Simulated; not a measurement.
# ZnGa4N4: the cost of one run

Program: an electronic-structure code. Level of theory: DFT PBE+D3(BJ), scalar-relativistic, plane waves, PAW. These are calculated values, not measurements.

31 further runs of the same task are left out: 31 set aside as unsound or not needed. Runs told in other sessions of the task aren't counted.

## 1. The system as given

Symmetry: P3m1, No. 156, trigonal system. Conventional cell: a = 6.413 Å, b = 6.413 Å, c = 17.000 Å, α = 90.00°, β = 90.00°, γ = 120.00°. Ga (site symmetry 3m) has 3 N at 1.85 Å in its first shell of neighbours. Around Ga (site symmetry m) lie 3 N at 1.85 Å. N (site symmetry m) has 3 Ga at 1.85 Å in its first shell of neighbours. N (site symmetry 3m) is surrounded by 3 Ga at 1.85 Å. Around Zn (site symmetry 3m) lie 1 Ga at 2.23 Å.

As a file:

```
CELL_PARAMETERS angstrom
6.41315 0.00000 0.00000
-3.20657 5.55395 0.00000
0.00000 0.00000 17.00000
ATOMIC_POSITIONS crystal
Ga 0.16667 0.33333 0.23529
Ga 0.16667 0.83333 0.23529
Ga 0.66667 0.33333 0.23529
Ga 0.66667 0.83333 0.23529
N 0.33333 0.16667 0.23529
N 0.33333 0.66667 0.23529
N 0.83333 0.16667 0.23529
N 0.83333 0.66667 0.23529
Zn 0.16667 0.33333 0.36647
```

This is the geometry of the first run shown, built on a cell relaxed beforehand with the same method.

## 2. The scan

Atoms count from 1 in the order of the input.

Zn is moved along a line over the surface and along the normal, above a rigid substrate.

The axes are (1) position of Zn9 along the long diagonal of the hexagonal surface cell, from above Ga1: 9 values from 0.00 to 4.94 Å, periodic; (2) height of Zn9 above the plane of Ga1: 8 values from 1.15 to 4.19 Å.

Nothing else is relaxed. Points are written as (first, second).

## 3. The run at (0.00 Å, 2.23 Å)

The cell repeats along c, and a dipole correction in the vacuum removes the field between the copies.

Input file input.yaml:

```yaml
crystal:
  lattice:
    - [6.4131457442, -1.0e-10, 0.0]
    - [-3.206572872, 5.5539471327, 0.0]
    - [0.0, 0.0, 17.0]
  atoms:
    - { symbol: Ga, position: [0.1666666667, 0.3333333333, 0.2352941176] }
    - { symbol: Ga, position: [0.1666666667, 0.8333333333, 0.2352941176] }
    - { symbol: Ga, position: [0.6666666667, 0.3333333333, 0.2352941176] }
    - { symbol: Ga, position: [0.6666666667, 0.8333333333, 0.2352941176] }
    - { symbol: "N", position: [0.3333333333, 0.1666666667, 0.2352941176] }
    - { symbol: "N", position: [0.3333333333, 0.6666666667, 0.2352941176] }
    - { symbol: "N", position: [0.8333333333, 0.1666666667, 0.2352941176] }
    - { symbol: "N", position: [0.8333333333, 0.6666666667, 0.2352941176] }
    - { symbol: Zn, position: [0.1666666667, 0.3333333333, 0.3664705882] }
basis:
  ecutwfc: 420
kpoints:
  mp_grid: { grid: [6, 6, 1] }
hamiltonian:
  xc: pbe
  pseudopotentials: { kind: paw, paw: { folder: soft_1 } }
  dispersion: d3bj
scf:
  occupations: { method: gaussian, width: 0.05 }
output:
  forces: true
  eigenvalues: true
efield:
  axis: 3
  dipole_correction: true
  ramp_width: 0.04
```

On the command line:

```sh
$ dft run input.yaml --threads 1 --pin off --max-ram 3072MiB --backend cpu --events-out ev --progress --plain --runs-dir out
```

Q: Estimate wall time and peak memory on 1 thread of Arm Neoverse N1, shared host.

About 46 s, with a peak of 0.69 GiB.
